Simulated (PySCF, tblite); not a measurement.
# C₅H₅ClNO radical: geometry, infrared bands and EPR parameters

Wanted: the infrared bands and EPR parameters of C₅H₅ClNO radical (`O=C[N]/C=C/C=C/Cl`), by calculation.

Programs: tblite 0.8.0 and PySCF 2.14.0, with density-fitted response routines of our own. Each step states its level of theory. These are calculated values for one molecule in the gas phase, unless marked as measured. Atoms are numbered from 0 throughout.

### 1 The starting structure

13 atoms, charge 0, multiplicity 2; geometry from: force field or distance geometry start.

Bonds of the start (Å): O0–C1 1.27, C1–N2 1.42, N2–C3 1.44, C3–C4 1.34, C4–C5 1.47, C5–C6 1.32, C6–Cl7 1.74, C1–H8 1.09, C3–H9 1.08, C4–H10 1.08, C5–H11 1.08, C6–H12 1.09.

### 2 Optimising the geometry with GFN2-xTB

What the job is given:

```
{"job": {"kind": "relax", "xc": "GFN2-xTB", "basis": "xTB"}, "charge": 0, "multiplicity": 2}
O      2.798700     0.042100     1.586400
C      2.721200     0.148400     0.327700
N      2.073100    -0.892700    -0.378400
C      0.729800    -0.749300    -0.875400
C     -0.157600    -0.230700    -0.013500
C     -1.565700    -0.038200    -0.395800
C     -2.375500     0.493300     0.493800
Cl    -4.068100     0.787200     0.212900
H      3.168600     0.993600    -0.197500
H      0.428800    -1.063400    -1.860700
H      0.185100     0.060200     0.967000
H     -1.957100    -0.313100    -1.361500
H     -1.985700     0.763100     1.477300
```

The run is started by

```
OMP_NUM_THREADS=1 python probes_run.py task.json out
```

The driver reads the jobs from task.json and runs them one after another.

**Question.** This job is followed by: GFN2-xTB harmonic vibrations, gas phase; UKS B3LYP, pcH-1 on C Cl H N O, non-relativistic, mean-field spin-orbit, GIAO. Predict these results of the whole session: strongest single infrared mode (GFN2-xTB); zero-point energy (GFN2-xTB); g(iso) (B3LYP); ⟨S²⟩; largest a(iso); potential on the surface of density 0.002 e/bohr³, 1st and 99th percentile.

As calculated:

| quantity | value |
| --- | --- |
| strongest single infrared mode (GFN2-xTB) | 1763 cm⁻¹, 608 km/mol |
| zero-point energy (GFN2-xTB) | 53.9 kcal/mol |
| g(iso) (B3LYP) | 2.00516 |
| ⟨S²⟩ | 0.784 (exact 0.75) |
| largest a(iso) | 13C on C6, 49.7 MHz |
| potential on the surface of density 0.002 e/bohr³, 1st and 99th percentile | -1.93 V and 1.69 V |

In words: The optimisation took 64 steps and gained 1.389 eV; among the close pairs (by a distance rule), N2–C3 changed most, from 1.439 to 1.280 Å. All 33 modes are real, so the xTB geometry is a minimum. The strongest single mode, at 1763 cm⁻¹, moves mainly C1 and O0. Unscaled tight-binding wavenumbers are off by several per cent, some by more. Its intensities can rank the bands wrongly. The largest spin populations lie on C4 (0.51 e), C6 (0.47 e). The isotropic g lies 2.8 ppt above the free-electron value. These values are for one conformer; the search (at its own cheap level) found 1 more, at 0.74 kcal/mol, and measured spectra average over such forms.

Wall time with 13 atoms in the input: PySCF, 84 s, on one thread of Arm Neoverse V1. Time covers all that its run computed. The hosts were shared with other jobs.
